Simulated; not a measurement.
# Ba: which structure is lowest, part 2 of 2

2 trial structures of Ba are relaxed, then compared.

DFT PBEsol, scalar-relativistic, plane waves, PAW. The steps go on from the part before.

### 7 Relaxing cell and atoms (candidate B)

File input.yaml:

```yaml
crystal:
  lattice:
    - [0.0, 4.2032183964, 4.2032183964]
    - [4.2032183964, 0.0, 4.2032183964]
    - [4.2032183964, 4.2032183964, 0.0]
  atoms:
    - { symbol: Ba, position: [0.5, 0.5, 0.5] }
    - { symbol: Ba, position: [0.75, 0.75, 0.75] }
basis:
  ecutwfc: 420
kpoints:
  mp_grid: { grid: [12, 12, 12] }
hamiltonian:
  xc: pbesol
scf:
  occupations: { method: gaussian, width: 0.1 }
output:
  forces: true
  stress: true
  eigenvalues: true
relax:
  adjacent_minimum: "off"
  f_tol: 0.01
  max_steps: 80
  cell: { stress_tol: 0.05 }
```

The program printed:

```text
Warning: RAYON_NUM_THREADS=1 ignored (pool sized by the plan → 1); use --threads N
Engine: dft, x86_64-unknown-linux-gnu
Pseudopotentials: kind: paw
Pseudopotential: Ba, paw, valence charge 10, recommended cutoff 420 eV (normal), Ba.paw
Functional definition: PBEsol
  exchange = pbesol_x
  correlation = pbesol_c
Crystal: 2 atoms, lattice volume = 148.517 Å³
Basis set: ecut = 420 eV, 2891 PW (Γ), exchange–correlation on 80×80×80 points (8 copies of the dense FFT grid, shifted against one another)
Bands: 14, of which v1, the nominal top of the filled ones, is band 10 counted from 1 (9 counted from 0)
Symmetry: 48 space group operations
Space group: Fd-3m (ITA 227), of the structure as read, at distance tolerance 5.3e-5 Å
k-points: 72 of 1728
Non-local potential: Ba, projectors of the file, l = 0: 3, l = 1: 2, l = 2: 2, l = 3: 2
PAW form: soft (Blöchl's): semilocal exchange-correlation on the pseudo side does not see the compensation charge
PAW frozen core: Ba, regenerated for the run's functional, and the local potential with it (the file was generated under x = pbe(κ = 0.804, μ = 0.2195149727645171), c = pbe(β = 0.06672455060314922))
PAW one-centre angular grid: Ba, 194 points (default); XC on 64 Gauss nodes
Initial density: superposition of atomic densities (neutral atoms: chi_scale 0, normalization atom), corrected by the library's trained network
Initial wavefunctions: pseudopotential atomic-orbital guess
Functional: x = pbesol(κ = 0.804, μ = 0.12345679012345678), c = pbesol(β = 0.046)
SCF iter   1: F=—  HF=-11723.168744 eV  |F-HF|=—  |Δ(HF+E_count)|=         —  Δρ=2.76e-3  dr2=8.23e-3  ethr=1.77e-3  ⟨swp⟩=9.4  Hψ=7228  notcnv=0
preconditioner: auto → Kerker (q_TF=auto, 1.953 Å⁻¹)  [metal: Δε(μ)=0.027 eV  Ē_g=1.283 eV  σ=0.100 eV  W_gap=0.15  n_scr=14 (ndim 8)  ℏωp=6.1 eV  f_vac=0.000  D(μ)=5.31/eV (n_scr^D=50)]
SCF iter   2: F=—  HF=-11723.172360 eV  |F-HF|=—  |Δ(HF+E_count)|=   3.62e-3  Δρ=1.76e-3  dr2=3.80e-3  ethr=4.11e-5  ⟨swp⟩=2.0  Hψ=1794  notcnv=0
SCF iter   3: F=—  HF=-11723.175231 eV  |F-HF|=—  |Δ(HF+E_count)|=   2.87e-3  Δρ=3.70e-4  dr2=3.02e-4  ethr=1.90e-5  ⟨swp⟩=2.7  Hψ=1498  notcnv=0
SCF iter   4: F=—  HF=-11723.175187 eV  |F-HF|=—  |Δ(HF+E_count)|=   4.42e-5  Δρ=1.20e-4  dr2=6.93e-5  ethr=1.51e-6  ⟨swp⟩=1.1  Hψ=1023  notcnv=0
SCF iter   5: F=—  HF=-11723.175176 eV  |F-HF|=—  |Δ(HF+E_count)|=   1.09e-5  Δρ=5.01e-5  dr2=3.84e-6  ethr=3.47e-7  ⟨swp⟩=2.0  Hψ=1167  notcnv=0
SCF iter   6: F=—  HF=-11723.175177 eV  |F-HF|=—  |Δ(HF+E_count)|=   8.19e-7  Δρ=1.64e-5  dr2=3.86e-7  ethr=1.92e-8  ⟨swp⟩=2.1  Hψ=1235  notcnv=0
SCF iter   7: F=-11723.175177 eV  HF=-11723.175177 eV  |F-HF|=2.93e-9  |Δ(HF+E_count)|=   3.99e-8  Δρ=2.85e-6  dr2=1.40e-8  ethr=5.00e-10  ⟨swp⟩=6.2  Hψ=5462  notcnv=0
SCF 1 converged in 7 iterations: F = -11723.175177 eV  dr2 = 1.40e-8
relax step   1: F+E_penalty+E_count = -11723.17517683 eV  Δ(F+E_penalty+E_count) = +0.000e0 eV  max|allowed force component| = 2.891e-18 eV/Å  Δτ_max = 0.0000 Å  P = -0.991 GPa  Ω = 148.517 Å³  (7 SCF iters, dr2 threshold 1.00e-7 eV, accepted)
Crystal: 2 atoms, lattice volume = 141.839 Å³
Basis set: ecut = 420 eV, 2733 PW (Γ), exchange–correlation on 80×80×80 points (8 copies of the dense FFT grid, shifted against one another)
Initial density: handed on by an earlier stage of this run
Initial wavefunctions: those handed on with the density
iter 1 solved again at ethr=6.12e-6 eV; its pass at ethr=3.10e-3 eV (dr2=1.22e-3 eV) is discarded
SCF iter   1: F=—  HF=-11723.220482 eV  |F-HF|=—  |Δ(HF+E_count)|=         —  Δρ=9.85e-4  dr2=1.18e-3  ethr=6.12e-6  ⟨swp⟩=2.1  Hψ=8146  notcnv=0
preconditioner: auto → Kerker (q_TF=auto, 1.968 Å⁻¹)  [metal: Δε(μ)=0.032 eV  Ē_g=1.324 eV  σ=0.100 eV  W_gap=0.18  n_scr=14 (ndim 8)  ℏωp=6.2 eV  f_vac=0.000  D(μ)=4.22/eV (n_scr^D=26)]
SCF iter   2: F=—  HF=-11723.220332 eV  |F-HF|=—  |Δ(HF+E_count)|=   1.51e-4  Δρ=5.53e-4  dr2=4.16e-4  ethr=5.92e-6  ⟨swp⟩=1.0  Hψ=1008  notcnv=0
SCF iter   3: F=—  HF=-11723.220272 eV  |F-HF|=—  |Δ(HF+E_count)|=   5.96e-5  Δρ=7.10e-5  dr2=2.12e-5  ethr=2.08e-6  ⟨swp⟩=2.1  Hψ=1577  notcnv=0
SCF iter   4: F=—  HF=-11723.220267 eV  |F-HF|=—  |Δ(HF+E_count)|=   5.03e-6  Δρ=3.34e-5  dr2=2.20e-6  ethr=1.06e-7  ⟨swp⟩=2.2  Hψ=1620  notcnv=0
SCF iter   5: F=—  HF=-11723.220266 eV  |F-HF|=—  |Δ(HF+E_count)|=   6.64e-7  Δρ=1.08e-5  dr2=2.85e-7  ethr=1.10e-8  ⟨swp⟩=2.7  Hψ=1767  notcnv=0
SCF iter   6: F=-11723.220266 eV  HF=-11723.220266 eV  |F-HF|=4.36e-9  |Δ(HF+E_count)|=   4.49e-8  Δρ=1.69e-6  dr2=6.93e-9  ethr=1.00e-9  ⟨swp⟩=6.1  Hψ=5180  notcnv=0
SCF 2 converged in 6 iterations: F = -11723.220266 eV  dr2 = 6.93e-9
relax step   2: F+E_penalty+E_count = -11723.22026640 eV  Δ(F+E_penalty+E_count) = -4.509e-2 eV  max|allowed force component| = 2.747e-17 eV/Å  Δτ_max = 0.0000 Å  P = -1.167 GPa  Ω = 141.839 Å³  energy of the carried Pulay correction = +3.437e-5 eV  (6 SCF iters, dr2 threshold 2.00e-7 eV, accepted)
Crystal: 2 atoms, lattice volume = 121.800 Å³
Basis set: ecut = 420 eV, 2421 PW (Γ), exchange–correlation on 80×80×80 points (8 copies of the dense FFT grid, shifted against one another)
iter 1 solved again at ethr=8.56e-5 eV; its pass at ethr=3.10e-3 eV (dr2=1.71e-2 eV) is discarded
SCF iter   1: F=—  HF=-11723.391429 eV  |F-HF|=—  |Δ(HF+E_count)|=         —  Δρ=3.77e-3  dr2=1.74e-2  ethr=8.56e-5  ⟨swp⟩=1.3  Hψ=8289  notcnv=0
preconditioner: auto → Kerker (q_TF=auto, 2.019 Å⁻¹)  [metal: Δε(μ)=0.007 eV  Ē_g=1.531 eV  σ=0.100 eV  W_gap=0.04  n_scr=14 (ndim 8)  ℏωp=6.7 eV  f_vac=0.000  D(μ)=1.69/eV (n_scr^D=8)]
SCF iter   2: F=—  HF=-11723.388304 eV  |F-HF|=—  |Δ(HF+E_count)|=   3.13e-3  Δρ=2.17e-3  dr2=6.78e-3  ethr=8.56e-5  ⟨swp⟩=1.0  Hψ=1008  notcnv=0
SCF iter   3: F=—  HF=-11723.386612 eV  |F-HF|=—  |Δ(HF+E_count)|=   1.69e-3  Δρ=3.58e-4  dr2=4.30e-4  ethr=3.39e-5  ⟨swp⟩=2.8  Hψ=1819  notcnv=0
SCF iter   4: F=—  HF=-11723.386517 eV  |F-HF|=—  |Δ(HF+E_count)|=   9.48e-5  Δρ=1.44e-4  dr2=3.25e-5  ethr=2.15e-6  ⟨swp⟩=2.2  Hψ=1608  notcnv=0
SCF iter   5: F=—  HF=-11723.386507 eV  |F-HF|=—  |Δ(HF+E_count)|=   9.71e-6  Δρ=4.89e-5  dr2=3.45e-6  ethr=1.63e-7  ⟨swp⟩=2.3  Hψ=1681  notcnv=0
SCF iter   6: F=-11723.386507 eV  HF=-11723.386507 eV  |F-HF|=3.96e-8  |Δ(HF+E_count)|=   6.76e-7  Δρ=7.55e-6  dr2=9.65e-8  ethr=1.00e-9  ⟨swp⟩=5.2  Hψ=6368  notcnv=0
SCF 3 converged in 6 iterations: F = -11723.386507 eV  dr2 = 9.65e-8
relax step   3: F+E_penalty+E_count = -11723.38650662 eV  Δ(F+E_penalty+E_count) = -1.662e-1 eV  max|allowed force component| = 6.939e-18 eV/Å  Δτ_max = 0.0000 Å  P = -1.345 GPa  Ω = 121.800 Å³  energy of the carried Pulay correction = +1.477e-4 eV  (6 SCF iters, dr2 threshold 2.00e-7 eV, accepted)
Crystal: 2 atoms, lattice volume = 103.743 Å³
Basis set: ecut = 420 eV, 2085 PW (Γ), exchange–correlation on 80×80×80 points (8 copies of the dense FFT grid, shifted against one another)
iter 1 solved again at ethr=1.53e-4 eV; its pass at ethr=3.10e-3 eV (dr2=3.05e-2 eV) is discarded
SCF iter   1: F=—  HF=-11723.504892 eV  |F-HF|=—  |Δ(HF+E_count)|=         —  Δρ=5.07e-3  dr2=3.06e-2  ethr=1.53e-4  ⟨swp⟩=1.0  Hψ=8430  notcnv=0
preconditioner: auto → Kerker (q_TF=auto, 2.074 Å⁻¹)  [metal: Δε(μ)=0.036 eV  Ē_g=1.827 eV  σ=0.100 eV  W_gap=0.20  n_scr=14 (ndim 8)  ℏωp=7.3 eV  f_vac=0.000  D(μ)=1.53/eV (n_scr^D=8)]
SCF iter   2: F=—  HF=-11723.499430 eV  |F-HF|=—  |Δ(HF+E_count)|=   5.46e-3  Δρ=3.05e-3  dr2=1.30e-2  ethr=1.53e-4  ⟨swp⟩=1.0  Hψ=1008  notcnv=0
SCF iter   3: F=—  HF=-11723.496063 eV  |F-HF|=—  |Δ(HF+E_count)|=   3.37e-3  Δρ=5.56e-4  dr2=7.24e-4  ethr=6.49e-5  ⟨swp⟩=2.1  Hψ=1735  notcnv=0
SCF iter   4: F=—  HF=-11723.495892 eV  |F-HF|=—  |Δ(HF+E_count)|=   1.71e-4  Δρ=2.10e-4  dr2=4.64e-5  ethr=3.62e-6  ⟨swp⟩=2.0  Hψ=1589  notcnv=0
SCF iter   5: F=—  HF=-11723.495879 eV  |F-HF|=—  |Δ(HF+E_count)|=   1.36e-5  Δρ=5.27e-5  dr2=3.43e-6  ethr=2.32e-7  ⟨swp⟩=2.6  Hψ=1690  notcnv=0
SCF iter   6: F=-11723.495878 eV  HF=-11723.495878 eV  |F-HF|=3.64e-8  |Δ(HF+E_count)|=   5.86e-7  Δρ=9.09e-6  dr2=1.04e-7  ethr=1.00e-9  ⟨swp⟩=4.7  Hψ=6186  notcnv=0
SCF 4 converged in 6 iterations: F = -11723.495878 eV  dr2 = 1.04e-7
relax step   4: F+E_penalty+E_count = -11723.49587830 eV  Δ(F+E_penalty+E_count) = -1.094e-1 eV  max|allowed force component| = 3.123e-17 eV/Å  Δτ_max = 0.0000 Å  P = -0.300 GPa  Ω = 103.743 Å³  energy of the carried Pulay correction = +2.654e-4 eV  (6 SCF iters, dr2 threshold 2.00e-7 eV, accepted)
Crystal: 2 atoms, lattice volume = 99.509 Å³
Basis set: ecut = 420 eV, 1917 PW (Γ), exchange–correlation on 80×80×80 points (8 copies of the dense FFT grid, shifted against one another)
iter 1 solved again at ethr=1.34e-5 eV; its pass at ethr=3.10e-3 eV (dr2=2.68e-3 eV) is discarded
SCF iter   1: F=—  HF=-11723.497246 eV  |F-HF|=—  |Δ(HF+E_count)|=         —  Δρ=1.49e-3  dr2=2.70e-3  ethr=1.34e-5  ⟨swp⟩=2.0  Hψ=7875  notcnv=0
preconditioner: auto → Kerker (q_TF=auto, 2.088 Å⁻¹)  [metal: Δε(μ)=0.039 eV  Ē_g=1.924 eV  σ=0.100 eV  W_gap=0.21  n_scr=14 (ndim 8)  ℏωp=7.4 eV  f_vac=0.000  D(μ)=1.50/eV (n_scr^D=8)]
SCF iter   2: F=—  HF=-11723.496783 eV  |F-HF|=—  |Δ(HF+E_count)|=   4.63e-4  Δρ=9.12e-4  dr2=1.17e-3  ethr=1.34e-5  ⟨swp⟩=1.0  Hψ=1008  notcnv=0
SCF iter   3: F=—  HF=-11723.496487 eV  |F-HF|=—  |Δ(HF+E_count)|=   2.96e-4  Δρ=1.63e-4  dr2=6.11e-5  ethr=5.85e-6  ⟨swp⟩=2.1  Hψ=1727  notcnv=0
SCF iter   4: F=—  HF=-11723.496471 eV  |F-HF|=—  |Δ(HF+E_count)|=   1.63e-5  Δρ=4.74e-5  dr2=2.30e-6  ethr=3.06e-7  ⟨swp⟩=2.9  Hψ=1619  notcnv=0
SCF iter   5: F=-11723.496470 eV  HF=-11723.496470 eV  |F-HF|=1.72e-8  |Δ(HF+E_count)|=   4.56e-7  Δρ=1.08e-5  dr2=1.36e-7  ethr=1.00e-9  ⟨swp⟩=4.1  Hψ=5897  notcnv=0
SCF 5 converged in 5 iterations: F = -11723.496470 eV  dr2 = 1.36e-7
relax step   5: F+E_penalty+E_count = -11723.49647045 eV  Δ(F+E_penalty+E_count) = -5.922e-4 eV  max|allowed force component| = 4.626e-18 eV/Å  Δτ_max = 0.0000 Å  P = +0.291 GPa  Ω = 99.509 Å³  energy of the carried Pulay correction = +2.955e-4 eV  (5 SCF iters, dr2 threshold 2.00e-7 eV, accepted)
Crystal: 2 atoms, lattice volume = 101.549 Å³
Basis set: ecut = 420 eV, 1989 PW (Γ), exchange–correlation on 80×80×80 points (8 copies of the dense FFT grid, shifted against one another)
iter 1 solved again at ethr=3.13e-6 eV; its pass at ethr=3.10e-3 eV (dr2=6.25e-4 eV) is discarded
SCF iter   1: F=—  HF=-11723.498330 eV  |F-HF|=—  |Δ(HF+E_count)|=         —  Δρ=7.45e-4  dr2=6.89e-4  ethr=3.13e-6  ⟨swp⟩=2.3  Hψ=7877  notcnv=0
preconditioner: auto → Kerker (q_TF=auto, 2.081 Å⁻¹)  [metal: Δε(μ)=0.039 eV  Ē_g=1.885 eV  σ=0.100 eV  W_gap=0.21  n_scr=14 (ndim 8)  ℏωp=7.4 eV  f_vac=0.000  D(μ)=1.51/eV (n_scr^D=8)]
SCF iter   2: F=—  HF=-11723.498213 eV  |F-HF|=—  |Δ(HF+E_count)|=   1.17e-4  Δρ=4.54e-4  dr2=2.97e-4  ethr=3.13e-6  ⟨swp⟩=1.0  Hψ=1008  notcnv=0
SCF iter   3: F=—  HF=-11723.498140 eV  |F-HF|=—  |Δ(HF+E_count)|=   7.31e-5  Δρ=7.73e-5  dr2=1.57e-5  ethr=1.49e-6  ⟨swp⟩=2.1  Hψ=1718  notcnv=0
SCF iter   4: F=—  HF=-11723.498136 eV  |F-HF|=—  |Δ(HF+E_count)|=   4.32e-6  Δρ=1.70e-5  dr2=4.05e-7  ethr=7.84e-8  ⟨swp⟩=3.0  Hψ=1618  notcnv=0
SCF iter   5: F=-11723.498136 eV  HF=-11723.498136 eV  |F-HF|=6.88e-10  |Δ(HF+E_count)|=   5.18e-8  Δρ=4.40e-6  dr2=2.61e-8  ethr=1.00e-9  ⟨swp⟩=6.5  Hψ=5707  notcnv=0
SCF 6 converged in 5 iterations: F = -11723.498136 eV  dr2 = 2.61e-8
relax step   6: F+E_penalty+E_count = -11723.49813567 eV  Δ(F+E_penalty+E_count) = -1.665e-3 eV  max|allowed force component| = 2.313e-17 eV/Å  Δτ_max = 0.0000 Å  P = -0.019 GPa  Ω = 101.549 Å³  energy of the carried Pulay correction = +2.808e-4 eV  (5 SCF iters, dr2 threshold 2.00e-7 eV, accepted)
Basis set: ecut = 420 eV, 1989 PW (Γ), exchange–correlation on 72×72×72 points (8 copies of the dense FFT grid, shifted against one another)
Initial wavefunctions: pseudopotential atomic-orbital guess (no wavefunctions were taken with the density)
iter 1 solved again at ethr=9.79e-8 eV; its pass at ethr=3.10e-3 eV (dr2=1.96e-5 eV) is discarded
SCF iter   1: F=—  HF=-11723.497944 eV  |F-HF|=—  |Δ(HF+E_count)|=         —  Δρ=4.50e-5  dr2=2.07e-7  ethr=9.79e-8  ⟨swp⟩=3.3  Hψ=10767  notcnv=0
preconditioner: auto → Kerker (q_TF=auto, 2.081 Å⁻¹)  [metal: Δε(μ)=0.038 eV  Ē_g=1.883 eV  σ=0.100 eV  W_gap=0.21  n_scr=14 (ndim 8)  ℏωp=7.4 eV  f_vac=0.000  D(μ)=1.51/eV (n_scr^D=8)]
SCF iter   2: F=—  HF=-11723.497945 eV  |F-HF|=—  |Δ(HF+E_count)|=   1.13e-6  Δρ=2.36e-5  dr2=6.11e-8  ethr=1.03e-9  ⟨swp⟩=2.6  Hψ=1671  notcnv=0
SCF iter   3: F=—  HF=-11723.497946 eV  |F-HF|=—  |Δ(HF+E_count)|=   2.88e-7  Δρ=8.33e-7  dr2=7.97e-10  ethr=3.06e-10  ⟨swp⟩=2.0  Hψ=1599  notcnv=0
SCF iter   4: F=—  HF=-11723.497946 eV  |F-HF|=—  |Δ(HF+E_count)|=  1.95e-10  Δρ=1.72e-7  dr2=3.58e-11  ethr=3.98e-12  ⟨swp⟩=2.4  Hψ=1667  notcnv=0
SCF iter   5: F=-11723.497946 eV  HF=-11723.497946 eV  |F-HF|=7.28e-12  |Δ(HF+E_count)|=  1.82e-12  Δρ=5.57e-8  dr2=4.43e-12  ethr=1.00e-12  ⟨swp⟩=6.6  Hψ=5286  notcnv=0
SCF 7 converged in 5 iterations: F = -11723.497946 eV  dr2 = 4.43e-12
relax step   7: F+E_penalty+E_count = -11723.49794554 eV  Δ(F+E_penalty+E_count) = +1.901e-4 eV  max|allowed force component| = 5.551e-17 eV/Å  Δτ_max = 0.0000 Å  P = -0.019 GPa  Ω = 101.549 Å³  stress off target by 1.94e-2 GPa  SCF on the basis re-selected at this cell (its energy is not comparable with the rows above)  (5 SCF iters)
basis re-selected at this cell: Δ(F+E_penalty+E_count) = +1.901e-4 eV, ΔP = -0.000 GPa vs the last step (what re-selecting the basis moved, of the pressure what is left beyond the Pulay correction that the steps carried, after the strain that the cell walked since its last selection, with what the two solves' SCF thresholds leave and, on support functions, any second-order correction that the steps lacked; it is no measure of the basis error at this ecutwfc). The dense FFT grid was sized anew with the basis: this SCF ran on 36×36×36 points, the steps before it on 40×40×40, so part of this shift can come from that change (see relax.cell in the input reference). This SCF's stress stands 1.94e-2 GPa from its target on what of the cell is left free (relax.cell.stress_tol is 5.00e-2 GPa) and its largest allowed force component is 5.55e-17 eV/Å (relax.f_tol is 1.00e-2 eV/Å): within both
SCF converged after 5 iterations
Free energy (F): -11723.497946 eV
Harris-Foulkes:  -11723.497946 eV  (|F-HF|=7.28e-12)
Internal energy: -11723.490391 eV  (E = F + TS)
E sigma→0 (E₀):  -11723.494168 eV
Entropy (-TS):   -0.007555 eV (-3.777 meV/atom)
Fermi energy:    7.099081 eV
--- Per-component energies (eV) ---
  E_band       = -145.398774
  E_kinetic    = 340.708526
  E_local      = -781.696896  (includes V_loc(G=0)·N_el)
  E_nonlocal   = 117.870074
  E_hartree    = 261.638634
  E_xc         = -333.561106
  E_vxc        = -271.443889  (∫ρ·V_xc dr)
  E_paw        = -10281.374986  (= ΣΔE_a)
  E_vpaw       = -74.113878  (= ΣTr[D̂ρ^β])
  E_aug_tail   = -0.000004  (compensation charges beyond the density's cutoff)
  E_ewald      = -1047.377499
  E_core_change = 0.302866  (= ΣΔE_core)
  E_smearing   = -0.007555  (= −TS)
  E_closure    = 0.000000  (closes the sum)
  Σ components = -11723.497946   (vs F -11723.497946, Δ=0.00e0)
--- Forces (eV/Å), atoms counted from 1 ---
  atom   1  Ba     0.00000000     0.00000000     0.00000000
  atom   2  Ba    -0.00000000    -0.00000000     0.00000000
  max |Σ_I F_I| component: 9.25e-18 eV/Å
--- Stress (GPa, compression-positive) ---
       -0.019351       0.000000       0.000000
        0.000000      -0.019351      -0.000000
        0.000000      -0.000000      -0.019351
  P = ⅓ Tr σ = -0.0194 GPa (-0.194 kbar)
--- Band table (eV; the first three rows and the last of 72) ---
  k-point 0: bands = ["-22.2207", "-21.2488", "-7.7813", "-7.7813", "-7.7813", "-6.3166", "-6.3166", "-6.3166", "5.0574", "7.2602", "7.2602", "8.5941", "8.5941", "8.5941"]
  k-point 1: bands = ["-22.2094", "-21.2625", "-7.7960", "-7.7960", "-7.7830", "-6.3105", "-6.2976", "-6.2976", "5.1532", "7.2048", "7.2048", "8.5628", "8.7209", "8.7209"]
  k-point 2: bands = ["-22.1767", "-21.3014", "-7.8344", "-7.8344", "-7.7888", "-6.2917", "-6.2475", "-6.2475", "5.4230", "7.1116", "7.1116", "8.5003", "8.9606", "8.9606"]
  k-point 71: bands = ["-21.7573", "-21.7573", "-8.1788", "-8.1788", "-7.0154", "-7.0154", "-5.8096", "-5.8096", "6.2499", "6.2499", "8.1972", "8.1972", "9.2461", "9.2461"]
--- Relaxed structure (6 steps of the walk, 6 accepted, 1 SCFs on fresh bases) ---
  F+E_penalty+E_count = -11723.49794554 eV   max|allowed force component| = 5.551e-17 eV/Å   (the final SCF, on the basis selected at the relaxed cell)
  cell:  # Å, volume = 101.5495 Å³
    - [-8.662132455922504e-34, 3.7029620250508724, 3.7029620250508724]
    - [3.7029620250508724, -1.8582184882466106e-33, 3.7029620250508724]
    - [3.7029620250508724, 3.7029620250508724, -1.2579199706210986e-34]
  atoms:
    - { symbol: Ba, position: [0.5, 0.5, 0.5] }
    - { symbol: Ba, position: [0.75, 0.75, 0.75] }
```

Run time: 27 s. Hardware: 1 thread of an x86-64 CPU, shared host; peak memory 0.5 GiB.

Step by step:

```
step  energy from step 1 (eV/cell)  largest force component (eV/Å)  pressure (GPa)  volume (Å³)
   1                        0.0000                          0.0000           -0.99       148.52
   2                       -0.0451                          0.0000           -1.17       141.84
   3                       -0.2113                          0.0000           -1.34       121.80
   4                       -0.3207                          0.0000           -0.30       103.74
   5                       -0.3213                          0.0000            0.29        99.51
   6                       -0.3230                          0.0000           -0.02       101.55
   7                       -0.3228                          0.0000           -0.02       101.55
```

Step 1 is the start. Step 7 repeats the geometry before it on a plane-wave basis chosen anew for that cell, so its energy need not be comparable with the rows above.

Lengths and angles in the start's conventional setting:

|  | before | after | change |
| --- | --- | --- | --- |
| a (Å) | 8.406 | 7.406 | -11.9 % |
| b (Å) | 8.406 | 7.406 | -11.9 % |
| c (Å) | 8.406 | 7.406 | -11.9 % |
| volume (Å³/atom) | 74.26 | 50.77 | -31.6 % |
| shortest distance (Å) | 3.640 | 3.207 | -11.9 % |
| space group (0.01 Å) | Fd-3m | Fd-3m | same |

The run keeps the 48 symmetry operations of the start, so it could not have lowered the symmetry.

### 8 Relaxation repeated (candidate B)

input.yaml: that of step 7 with these lines changed.

```diff
@@ -2,5 +2,5 @@
   lattice:
-    - [0.0, 4.2032183964, 4.2032183964]
-    - [4.2032183964, 0.0, 4.2032183964]
-    - [4.2032183964, 4.2032183964, 0.0]
+    - [0.0, 3.7029620251, 3.7029620251]
+    - [3.7029620251, 0.0, 3.7029620251]
+    - [3.7029620251, 3.7029620251, 0.0]
   atoms:
@@ -11,3 +11,3 @@
 kpoints:
-  mp_grid: { grid: [12, 12, 12] }
+  mp_grid: { grid: [14, 14, 14] }
 hamiltonian:
```

The program printed (excerpt; [...] marks lines left out):

```text
Warning: RAYON_NUM_THREADS=1 ignored (pool sized by the plan → 1); use --threads N
[...]
Pseudopotentials: kind: paw
Pseudopotential: Ba, paw, valence charge 10, recommended cutoff 420 eV (normal), Ba.paw
Functional definition: PBEsol
[...]
Crystal: 2 atoms, lattice volume = 101.549 Å³
Basis set: ecut = 420 eV, 1989 PW (Γ), exchange–correlation on 72×72×72 points (8 copies of the dense FFT grid, shifted against one another)
[...]
--- Relaxed structure (1 steps of the walk, 1 accepted, 1 SCFs on fresh bases) ---
  F+E_penalty+E_count = -11723.49852649 eV   max|allowed force component| = 6.939e-18 eV/Å   (the final SCF, on the basis selected at the relaxed cell)
  cell:  # Å, volume = 101.5495 Å³
    - [0.0, 3.7029620251, 3.7029620251]
    - [3.7029620251, 0.0, 3.7029620251]
    - [3.7029620251, 3.7029620251, 0.0]
  atoms:
    - { symbol: Ba, position: [0.5, 0.5, 0.5] }
    - { symbol: Ba, position: [0.7500000000000001, 0.7500000000000001, 0.7500000000000001] }
```

Run time: 8.9 s. Hardware: 1 thread of an x86-64 CPU, shared host; peak memory 0.49 GiB.

The steps of the relaxation:

```
step  E - E(step 1) (eV/cell)  largest force component (eV/Å)  pressure (GPa)  volume (Å³)
   1                   0.0000                          0.0000           -0.02       101.55
   2                   0.0000                          0.0000           -0.02       101.55
```

Step 1 is the start. Step 2 repeats the geometry before it on a plane-wave basis chosen anew for that cell, so its energy need not be comparable with the rows above.

Lengths and angles in the start's conventional setting:

|  | before | after | change |
| --- | --- | --- | --- |
| a (Å) | 7.406 | 7.406 | 0.0 % |
| b (Å) | 7.406 | 7.406 | 0.0 % |
| c (Å) | 7.406 | 7.406 | 0.0 % |
| volume (Å³/atom) | 50.77 | 50.77 | 0.0 % |
| shortest distance (Å) | 3.207 | 3.207 | 0.0 % |
| space group (0.01 Å) | Fd-3m | Fd-3m | same |

Forces and stress were held to the start's 48 operations: a distortion of lower symmetry was not tested.

### 9 Results

What follows sums up all 2 parts.

```
candidate                              start  space group at the end  atoms  volume (Å³/atom)  energy above the lowest (meV/atom)  gap on the mesh (eV)
        A  beta-tin type (I4_1/amd, No. 141)                I4_1/amd      2             54.17                                 0.0                  0.00
        B      diamond type (Fd-3m, No. 227)                   Fd-3m      2             50.77                               706.5                  0.00
```

A (I4_1/amd) is lowest, 707 meV/atom under B. The ranking holds among these candidates alone.
